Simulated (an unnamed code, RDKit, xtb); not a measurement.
**C5H8ClNO: which of the isomers drawn lies lowest?**

Which of a sample of isomers of C5H8ClNO is the most stable in the gas at 298.15 K, and what are its properties? The sample is small against all isomers, and the most stable one of this formula need not be in it.

The funnel: GFN2-xTB relaxations, single points with a density functional, relaxations at PBE0-D3(BJ)/def2-SVP, harmonic vibrations (at GFN2-xTB), and a last energy at a higher level. All values are calculated.

### 1 Drawing up candidates

Isomers were taken from a list of plausible structures; this is a sample, not all of them. That gives 11 candidates.

```
label            SMILES     spin
 c019  C/C=N/C(O)=C\CCl  singlet
 c092     C=CNC(=O)CCCl  singlet
 c147  C/C=N\C(O)=C\CCl  singlet
 c245   C=CN/C(O)=C\CCl  singlet
 c248   C/C=N\C(=O)CCCl  singlet
 c399  C/C=N\C(O)=C/CCl  singlet
 c402   C/C=N/C(=O)CCCl  singlet
 c579   C=C/N=C(\O)CCCl  singlet
 c690   C=C/N=C(/O)CCCl  singlet
 c845   C=CN/C(O)=C/CCl  singlet
 c874  C/C=N/C(O)=C/CCl  singlet
```

Candidates are built by distance geometry, with a force field where one applies, in up to four conformers (letters a to d).

### 2 Search with GFN2-xTB

All 38 starts are relaxed the same way. One of them, c248b (taken from a list of tautomers, embedded by distance geometry and MMFF94), in full:

Input file start.xyz:

```xyz
16
c248b
C      0.676391     0.266535    -0.892810
C     -0.299248     0.606398     0.148856
C     -0.804411    -1.515785     0.824814
C     -2.144392    -2.309210     0.784861
C     -2.095813    -3.347826    -0.325205
Cl    -2.182793    -2.619866    -1.927575
N     -0.914700    -0.190520     0.915089
O      0.281657    -2.089529     0.745946
H      0.498068    -0.762481    -1.336230
H      0.583916     0.997920    -1.731128
H      1.700329     0.362584    -0.482754
H     -0.408842     1.704245     0.333338
H     -2.219414    -2.766263     1.769778
H     -2.937749    -1.636189     0.594361
H     -1.151234    -3.994756    -0.322141
H     -2.937102    -4.004838    -0.238037
```

On the command line:

```console
$ xtb start.xyz --gfn 2 --opt
```

The program printed, cut to the lines that bear on the results:

```text
* xtb version 6.7.1
[...]
          :  # basis functions                  46          :
[...]
          :  # electrons                        46          :
[...]
          :  Hamiltonian                  GFN2-xTB          :
[...]
          :  net charge                          0          :
          :  unpaired electrons                  0          :
[...]
   *** convergence criteria satisfied after 14 iterations ***
[...]
   *** GEOMETRY OPTIMIZATION CONVERGED AFTER 24 ITERATIONS ***
[...]
   *** convergence criteria satisfied after 3 iterations ***
[...]
         ::                     SUMMARY                     ::
         :::::::::::::::::::::::::::::::::::::::::::::::::::::
         :: total energy             -26.306859215021 Eh    ::
         :: gradient norm              0.000504753278 Eh/a0 ::
         :: HOMO-LUMO gap              3.451571152043 eV    ::
         ::.................................................::
         :: SCC energy               -26.599780148101 Eh    ::
         :: -> isotropic ES            0.043178248110 Eh    ::
         :: -> anisotropic ES          0.000784648561 Eh    ::
         :: -> anisotropic XC          0.013580105728 Eh    ::
         :: -> dispersion             -0.011723356003 Eh    ::
         :: repulsion energy           0.292920933080 Eh    ::
         :: add. restraining           0.000000000000 Eh    ::
         :: total charge              -0.000000000000 e     ::
         :::::::::::::::::::::::::::::::::::::::::::::::::::::
[...]
        23        2.0000           -0.3950771             -10.7506 (HOMO)
        24                         -0.2682342              -7.2990 (LUMO)
[...]
     #   Z          covCN         q      C6AA      α(0)
     1   6          3.755    -0.122    22.902     6.824
     2   6          2.827     0.099    25.799     8.323
     3   6          2.759     0.298    21.952     7.673
     4   6          3.837    -0.087    22.132     6.693
     5   6          3.716     0.036    20.081     6.402
     6  17          0.920    -0.212   105.840    15.739
     7   7          1.831    -0.176    25.614     7.500
     8   8          0.858    -0.401    21.700     6.246
     9   1          0.925     0.072     2.060     2.244
    10   1          0.925     0.070     2.084     2.257
    11   1          0.925     0.078     2.004     2.214
    12   1          0.925     0.063     2.168     2.303
    13   1          0.924     0.075     2.035     2.231
    14   1          0.925     0.061     2.189     2.314
[...]
     #   Z sym  total        # sym  WBO       # sym  WBO       # sym  WBO
 ---------------------------------------------------------------------------
     1   6      3.993 --     2      1.039     9      0.979    10      0.959
                            11      0.949
     2   6      3.954 --     7      1.859     1      1.039    12      0.950
     3   6      3.946 --     8      1.734     7      1.209     4      0.936
     4   6      3.994 --     5      1.013    14      0.975    13      0.949
                             3      0.936
     5   6      3.937 --     4      1.013    16      0.977    15      0.975
                             6      0.946
     6  17      0.993 --     5      0.946
     7   7      3.358 --     2      1.859     3      1.209     8      0.166
     8   8      2.045 --     3      1.734     7      0.166
     9   1      0.995 --     1      0.979
    10   1      0.995 --     1      0.959
[...]
molecular dipole:
                 x           y           z       tot (Debye)
 q only:       -0.628       0.951      -0.134
   full:       -0.715       0.954      -0.326       3.141
molecular quadrupole (traceless):
[...]
          | TOTAL ENERGY              -26.306859215021 Eh   |
          | GRADIENT NORM               0.000504753278 Eh/α |
          | HOMO-LUMO GAP               3.451571152043 eV   |
           -------------------------------------------------
[...]
```

### 3 What the search left

38 of the 38 relaxations converged; the search merged 1 into others by its test of bonds and energy. 37 distinct structures remain, the lowest 22 here:

```
label  start      SMILES after     spin  energy (kcal/mol)
c092b  drawn     C=CNC(=O)CCCl  singlet                0.0
c092a  drawn     C=CNC(=O)CCCl  singlet                0.6
c248b  drawn   C/C=N\C(=O)CCCl  singlet                2.0
c248a  drawn   C/C=N\C(=O)CCCl  singlet                2.5
c092d  drawn     C=CNC(=O)CCCl  singlet                2.9
c402b  drawn   C/C=N/C(=O)CCCl  singlet                2.9
c402a  drawn   C/C=N/C(=O)CCCl  singlet                3.2
c092c  drawn     C=CNC(=O)CCCl  singlet                3.5
c248c  drawn   C/C=N\C(=O)CCCl  singlet                3.7
c579a  drawn   C=C/N=C(\O)CCCl  singlet               11.5
c579d  drawn   C=C/N=C(\O)CCCl  singlet               11.6
c690a  drawn   C=C/N=C(/O)CCCl  singlet               12.1
c690b  drawn   C=C/N=C(/O)CCCl  singlet               12.3
c690d  drawn   C=C/N=C(/O)CCCl  singlet               12.4
c690c  drawn   C=C/N=C(/O)CCCl  singlet               12.4
c579c  drawn   C=C/N=C(\O)CCCl  singlet               13.3
c579b  drawn   C=C/N=C(\O)CCCl  singlet               13.5
c019c  drawn  C/C=N/C(O)=C\CCl  singlet               13.6
c874b  drawn  C/C=N/C(O)=C/CCl  singlet               13.9
c874a  drawn  C/C=N/C(O)=C/CCl  singlet               14.0
c147a  drawn  C/C=N\C(O)=C\CCl  singlet               14.2
c019a  drawn  C/C=N/C(O)=C\CCl  singlet               14.2
```

### 4 Screening with a density functional

A choice of the minima (the low ones first, few conformers of a pattern, up to a cap) and the lowest that fell apart get a single point at r2SCAN-D4/def2-SVP on the tight-binding geometry, and one at HF/STO-3G for comparison. Some singlets are also tried as triplets at the same geometry (label ending in t). Within 40 kcal/mol but not screened, among others: c092d, c092c, c248c, c690d, c690c, c579c, c579b, c399c, c399a, c874c and 11 more. The first, c092b:

Input file input.yaml:

```yaml
crystal:
  periodic: [false, false, false]
  atoms:
    - {symbol: C, position_ang: [-0.832000, 0.483957, 2.370541]}
    - {symbol: C, position_ang: [-0.639358, -0.729520, 1.879267]}
    - {symbol: C, position_ang: [-0.849582, -2.356281, 0.101804]}
    - {symbol: C, position_ang: [-1.449741, -2.554515, -1.288513]}
    - {symbol: C, position_ang: [-0.609210, -1.878230, -2.363255]}
    - {symbol: Cl, position_ang: [-0.748446, -0.097709, -2.286231]}
    - {symbol: N, position_ang: [-1.119138, -1.140165, 0.644287]}
    - {symbol: O, position_ang: [-0.193659, -3.208598, 0.656387]}
    - {symbol: H, position_ang: [-1.376543, 1.237885, 1.826715]}
    - {symbol: H, position_ang: [-0.449171, 0.760078, 3.334290]}
    - {symbol: H, position_ang: [-0.096118, -1.502206, 2.401517]}
    - {symbol: H, position_ang: [-1.608514, -0.451318, 0.088291]}
    - {symbol: H, position_ang: [-1.456306, -3.626968, -1.491389]}
    - {symbol: H, position_ang: [-2.473866, -2.179848, -1.320281]}
    - {symbol: H, position_ang: [-0.945097, -2.166399, -3.359461]}
    - {symbol: H, position_ang: [0.446864, -2.119225, -2.243298]}
basis:
  gaussian:
    orbitals: def2-SVP
total_charge: 0
hamiltonian:
  xc: r2scan
  dispersion: d4
scf:
  lower_state_search: "off"
output:
  orbitals: {seedname: orbitals}
```

On the command line:

```console
$ dft run input.yaml --threads 2 --pin off --max-ram 5220MiB --events-out events.jsonl --progress --plain --runs-dir runs
```

The program printed, cut to the lines that bear on the results:

```text
Warning: RAYON_NUM_THREADS=2 ignored (pool sized by the plan → 2); use --threads N
Functional definition: r2SCAN
  name "r2SCAN"
[...]
1764 factors; their error is unknown
[...]
mean field -21358.83855215 eV, -784.9228392506 hartree, gradient 6.9e-6 eV, S^2 0.000000; 0 other end points of the search recorded, 0 dependent functions left out
reference -21358.83856253 eV, -784.9228396323 hartree; 35, 35 occupied and 121, 121 virtual orbitals, 1764 factors
Total energy: -21358.94757129 eV, -784.9268456303 hartree
Checks for a lower state left out: stability, starts, cluster_reference, orbital_swaps, neighbouring_geometries, increment
```

Wall time 4.8 s (2 threads of Arm Neoverse V1, shared host); peak memory 0.21 GiB.

Relative energies in kcal/mol, each column from its lowest structure that stays in one piece:

```
 label            SMILES     spin  GFN2-xTB  HF/STO-3G  r2SCAN-D4/def2-SVP
 c092a     C=CNC(=O)CCCl  singlet       0.6        0.0                 0.0
 c092b     C=CNC(=O)CCCl  singlet       0.0        1.6                 0.2
 c248b   C/C=N\C(=O)CCCl  singlet       2.0        3.6                 7.8
 c402b   C/C=N/C(=O)CCCl  singlet       2.9        4.5                 8.7
 c402a   C/C=N/C(=O)CCCl  singlet       3.2        2.1                 9.0
 c248a   C/C=N\C(=O)CCCl  singlet       2.5        2.0                 9.2
 c690b   C=C/N=C(/O)CCCl  singlet      12.3       11.7                17.1
 c690a   C=C/N=C(/O)CCCl  singlet      12.1       12.6                17.6
 c579d   C=C/N=C(\O)CCCl  singlet      11.6       14.9                17.7
 c579a   C=C/N=C(\O)CCCl  singlet      11.5       14.7                18.4
 c019c  C/C=N/C(O)=C\CCl  singlet      13.6       12.9                21.1
 c019a  C/C=N/C(O)=C\CCl  singlet      14.2       15.2                21.7
 c874b  C/C=N/C(O)=C/CCl  singlet      13.9       12.9                21.8
 c874a  C/C=N/C(O)=C/CCl  singlet      14.0       12.5                21.9
 c147a  C/C=N\C(O)=C\CCl  singlet      14.2       15.1                23.7
 c147b  C/C=N\C(O)=C\CCl  singlet      14.4       15.8                24.0
c092at     C=CNC(=O)CCCl  triplet         –          –                87.7
c248bt   C/C=N\C(=O)CCCl  triplet         –          –               101.0
```

### 5 Third filter: density-functional geometries

6 candidates are relaxed at PBE0-D3(BJ)/def2-SVP (chosen among the lowest in one piece, one conformer a pattern). The first, c092a:

Input file input.yaml:

```yaml
crystal:
  periodic: [false, false, false]
  atoms:
    - symbol: C
      position_ang: [-4.470257, -1.517851, 2.147951]
    - symbol: C
      position_ang: [-3.593040, -1.534114, 1.157653]
    - symbol: C
      position_ang: [-1.637973, -0.651985, 0.026022]
    - symbol: C
      position_ang: [-0.584779, 0.443497, 0.147930]
    - symbol: C
      position_ang: [0.395443, 0.363779, -1.009563]
    - symbol: Cl
      position_ang: [1.618203, 1.653598, -0.872574]
    - symbol: "N"
      position_ang: [-2.539855, -0.635812, 1.048657]
    - symbol: O
      position_ang: [-1.674529, -1.452272, -0.879038]
    - symbol: H
      position_ang: [-4.418913, -0.793415, 2.943669]
    - symbol: H
      position_ang: [-5.269859, -2.231928, 2.192110]
    - symbol: H
      position_ang: [-3.622005, -2.248640, 0.348806]
    - symbol: H
      position_ang: [-2.454527, 0.061070, 1.775247]
    - symbol: H
      position_ang: [-0.054315, 0.328474, 1.096334]
    - symbol: H
      position_ang: [-1.080213, 1.417477, 0.151405]
    - symbol: H
      position_ang: [-0.114509, 0.495019, -1.963046]
    - symbol: H
      position_ang: [0.923102, -0.589118, -1.010537]
basis:
  gaussian:
    orbitals: def2-SVP
hamiltonian:
  xc: pbe0
  dispersion: d3bj
scf:
  lower_state_search: "off"
relax:
  f_tol: 0.006
```

On the command line:

```console
$ dft run input.yaml --threads 2 --pin off --max-ram 5220MiB --events-out events.jsonl --progress --plain --runs-dir runs
```

The program printed, cut to the lines that bear on the results:

```text
Warning: RAYON_NUM_THREADS=2 ignored (pool sized by the plan → 2); use --threads N
[...]
Functional definition: PBE0
  name "PBE0"
[...]
1748 factors; integrals over basis functions are off by at most 2.9e-4 eV
[...]
mean field -21350.49735378 eV, -784.6163058645 hartree, gradient 6.8e-6 eV, S^2 0.000000; 0 other end points of the search recorded, 0 dependent functions left out
[...]
reference -21350.49738491 eV, -784.6163070086 hartree; 35, 35 occupied and 121, 121 virtual orbitals, 1748 factors
relax step   1: F+E_penalty+E_count = -21350.82885731 eV  Δ(F+E_penalty+E_count) = +0.000e0 eV  max|allowed force component| = 7.188e-1 eV/Å  Δτ_max = 0.0000 Å  (16 SCF iters, accepted)
[...]
relax step   5: F+E_penalty+E_count = -21350.86880674 eV  Δ(F+E_penalty+E_count) = -1.656e-4 eV  max|allowed force component| = 1.952e-2 eV/Å  Δτ_max = 0.0086 Å  (14 SCF iters, accepted)
[...]
Atom 7 at    -1.675441    -1.436487    -0.853677 Å, force    -0.001564    -0.001548    -0.000053 eV/Å
Atom 8 at    -4.482876    -0.825623     2.979212 Å, force    -0.000187     0.000669    -0.000875 eV/Å
Atom 9 at    -5.288178    -2.291484     2.144778 Å, force     0.000233     0.000018    -0.000451 eV/Å
Atom 10 at    -3.596968    -2.230621     0.341995 Å, force     0.000396     0.001321     0.000407 eV/Å
Atom 11 at    -2.446702     0.090199     1.799253 Å, force     0.000209     0.000509     0.000342 eV/Å
Atom 12 at    -0.029518     0.358563     1.093363 Å, force     0.002916     0.000890    -0.000940 eV/Å
Atom 13 at    -1.052757     1.442219     0.148448 Å, force    -0.002053    -0.001480     0.000490 eV/Å
Atom 14 at    -0.119430     0.474789    -1.981197 Å, force     0.001382    -0.000276     0.000442 eV/Å
Atom 15 at     0.911006    -0.612402    -1.032838 Å, force    -0.000946     0.001531    -0.000105 eV/Å
Dipole moment:    -0.254372     0.187399     0.502727 e Å
Checks for a lower state left out: stability, starts, cluster_reference, orbital_swaps, neighbouring_geometries, increment
```

Run time: 34 s. Hardware: 2 threads of Arm Neoverse V1, shared host; peak memory 0.42 GiB.

Energy change by step (eV): 0.0000, -0.0346, -0.0392, -0.0398, -0.0399, -0.0400.

After the run. Bond lengths: C1–C2 1.336 Å, C3–C4 1.516 Å, C4–C5 1.512 Å, C5–Cl6 1.786 Å, C2–N7 1.387 Å, C3–N7 1.373 Å, C3–O8 1.213 Å, C1–H9 1.094 Å, C1–H10 1.090 Å, C2–H11 1.093 Å, N7–H12 1.013 Å, C4–H13 1.103 Å, C4–H14 1.103 Å, C5–H15 1.097 Å, C5–H16 1.097 Å. Some angles: C1–C2–N7 125.0°, C3–C4–C5 111.2°, C4–C3–N7 114.4°, C4–C3–O8 122.8°, N7–C3–O8 122.8°, C4–C5–Cl6 110.6°, C2–N7–C3 123.0°, C1–C2–H11 122.8°, N7–C2–H11 112.2°, C2–C1–H9 122.3°.

### 6 After refinement

```
label     spin  r2SCAN-D4/def2-SVP (kcal/mol)  PBE0-D3(BJ)/def2-SVP, relaxed (kcal/mol)     time
c092a  singlet                            0.0                                       0.0     34 s
c248b  singlet                            7.8                                       7.0  1.7 min
c402b  singlet                            8.7                                       7.0  1.7 min
c690b  singlet                           17.1                                      16.6  2.8 min
c579d  singlet                           17.7                                      16.8     77 s
c019c  singlet                           21.1                                      20.8     63 s
```

c092a: Bond lengths: C1–C2 1.336 Å, C3–C4 1.516 Å, C4–C5 1.512 Å, C5–Cl6 1.786 Å, C2–N7 1.387 Å, C3–N7 1.373 Å, C3–O8 1.213 Å, C1–H9 1.094 Å, C1–H10 1.090 Å, C2–H11 1.093 Å, N7–H12 1.013 Å, C4–H13 1.103 Å, C4–H14 1.103 Å, C5–H15 1.097 Å, C5–H16 1.097 Å. Some angles: C1–C2–N7 125.0°, C3–C4–C5 111.2°, C4–C3–N7 114.4°, C4–C3–O8 122.8°, N7–C3–O8 122.8°, C4–C5–Cl6 110.6°, C2–N7–C3 123.0°, C1–C2–H11 122.8°, N7–C2–H11 112.2°, C2–C1–H9 122.3°.

c248b: Bond lengths: C1–C2 1.492 Å, C3–C4 1.520 Å, C4–C5 1.509 Å, C5–Cl6 1.794 Å, C2–N7 1.266 Å, C3–N7 1.382 Å, C3–O8 1.209 Å, C1–H9 1.098 Å, C1–H10 1.101 Å, C1–H11 1.103 Å, C2–H12 1.103 Å, C4–H13 1.105 Å, C4–H14 1.100 Å, C5–H15 1.098 Å, C5–H16 1.097 Å. Some angles: C1–C2–N7 127.1°, C3–C4–C5 111.4°, C4–C3–N7 114.0°, C4–C3–O8 122.2°, N7–C3–O8 123.5°, C4–C5–Cl6 110.9°, C2–N7–C3 125.1°, C1–C2–H12 116.3°, N7–C2–H12 116.5°, C2–C1–H9 112.5°.

c402b: Bond lengths: C1–C2 1.485 Å, C3–C4 1.519 Å, C4–C5 1.511 Å, C5–Cl6 1.795 Å, C2–N7 1.268 Å, C3–N7 1.387 Å, C3–O8 1.207 Å, C1–H9 1.102 Å, C1–H10 1.102 Å, C1–H11 1.098 Å, C2–H12 1.107 Å, C4–H13 1.104 Å, C4–H14 1.099 Å, C5–H15 1.098 Å, C5–H16 1.097 Å. Some angles: C1–C2–N7 122.7°, C3–C4–C5 110.2°, C4–C3–N7 114.4°, C4–C3–O8 122.1°, N7–C3–O8 123.5°, C4–C5–Cl6 110.5°, C2–N7–C3 121.2°, C1–C2–H12 117.0°, N7–C2–H12 120.3°, C2–C1–H9 109.8°.

c690b: Bond lengths: C1–C2 1.339 Å, C3–C4 1.502 Å, C4–C5 1.520 Å, C5–Cl6 1.785 Å, C2–N7 1.383 Å, C3–N7 1.273 Å, C3–O8 1.341 Å, C1–H9 1.091 Å, C1–H10 1.093 Å, C2–H11 1.101 Å, O8–H12 0.971 Å, C4–H13 1.102 Å, C4–H14 1.097 Å, C5–H15 1.099 Å, C5–H16 1.097 Å. Some angles: C1–C2–N7 121.9°, C3–C4–C5 111.6°, C4–C3–N7 130.2°, C4–C3–O8 111.4°, N7–C3–O8 118.4°, C4–C5–Cl6 110.8°, C2–N7–C3 123.5°, C1–C2–H11 118.9°, N7–C2–H11 119.2°, C2–C1–H9 120.8°.

### 7 Harmonic analysis of the finalists

The lowest few go on as finalists. In this search the thermal terms come from GFN2-xTB at its own nearest minimum. The first, c092a:

Input file start.xyz:

```xyz
16
c092a
C     -4.497452    -1.541167     2.151838
C     -3.589631    -1.519173     1.171656
C     -1.633110    -0.628559     0.049544
C     -0.571120     0.449758     0.136675
C      0.397311     0.356917    -1.020705
Cl     1.639470     1.634657    -0.904640
N     -2.542629    -0.613804     1.077322
O     -1.675441    -1.436487    -0.853677
H     -4.482876    -0.825623     2.979212
H     -5.288178    -2.291484     2.144778
H     -3.596968    -2.230621     0.341995
H     -2.446702     0.090199     1.799253
H     -0.029518     0.358563     1.093363
H     -1.052757     1.442219     0.148448
H     -0.119430     0.474789    -1.981197
H      0.911006    -0.612402    -1.032838
```

On the command line:

```console
$ xtb start.xyz --gfn 2 --ohess tight
```

The program printed, cut to the lines that bear on the results:

```text
* xtb version 6.7.1
[...]
          :  # basis functions                  46          :
[...]
          :  # electrons                        46          :
[...]
          :  Hamiltonian                  GFN2-xTB          :
[...]
          :  net charge                          0          :
          :  unpaired electrons                  0          :
[...]
   *** convergence criteria satisfied after 14 iterations ***
[...]
   *** GEOMETRY OPTIMIZATION CONVERGED AFTER 9 ITERATIONS ***
[...]
   *** convergence criteria satisfied after 3 iterations ***
[...]
         ::                     SUMMARY                     ::
         :::::::::::::::::::::::::::::::::::::::::::::::::::::
         :: total energy             -26.309145228474 Eh    ::
         :: gradient norm              0.000156430737 Eh/a0 ::
         :: HOMO-LUMO gap              4.109095996915 eV    ::
         ::.................................................::
         :: SCC energy               -26.610077418977 Eh    ::
         :: -> isotropic ES            0.041393303212 Eh    ::
         :: -> anisotropic ES          0.002348567082 Eh    ::
         :: -> anisotropic XC          0.010413596119 Eh    ::
         :: -> dispersion             -0.010395308001 Eh    ::
         :: repulsion energy           0.300932190502 Eh    ::
         :: add. restraining           0.000000000000 Eh    ::
         :: total charge              -0.000000000000 e     ::
         :::::::::::::::::::::::::::::::::::::::::::::::::::::
[...]
        23        2.0000           -0.3971825             -10.8079 (HOMO)
        24                         -0.2461757              -6.6988 (LUMO)
[...]
molecular dipole:
                 x           y           z       tot (Debye)
 q only:       -0.794       0.136       1.039
   full:       -0.700       0.357       1.195       3.636
molecular quadrupole (traceless):
[...]
          | TOTAL ENERGY              -26.309145228571 Eh   |
          | TOTAL ENTHALPY            -26.175948230222 Eh   |
          | TOTAL FREE ENERGY         -26.221643591940 Eh   |
          | GRADIENT NORM               0.000157029635 Eh/α |
[...]
```

### 8 Zero-point energy and free-energy terms

As xtb prints them, at 298.15 K, with its own treatment of low modes:

```
label            SMILES     spin  lowest mode (cm⁻¹)  zero-point (kcal/mol)  G − E (kcal/mol)
c092a     C=CNC(=O)CCCl  singlet                  44                   77.1              54.9
c248b   C/C=N\C(=O)CCCl  singlet                  32                   76.7              54.3
c402b   C/C=N/C(=O)CCCl  singlet                  27                   76.7              54.3
c690b   C=C/N=C(/O)CCCl  singlet                  25                   76.7              54.6
c579d   C=C/N=C(\O)CCCl  singlet                  35                   76.8              54.9
c019c  C/C=N/C(O)=C\CCl  singlet                  29                   76.1              53.9
```

(Continued in part 2 of 2.)
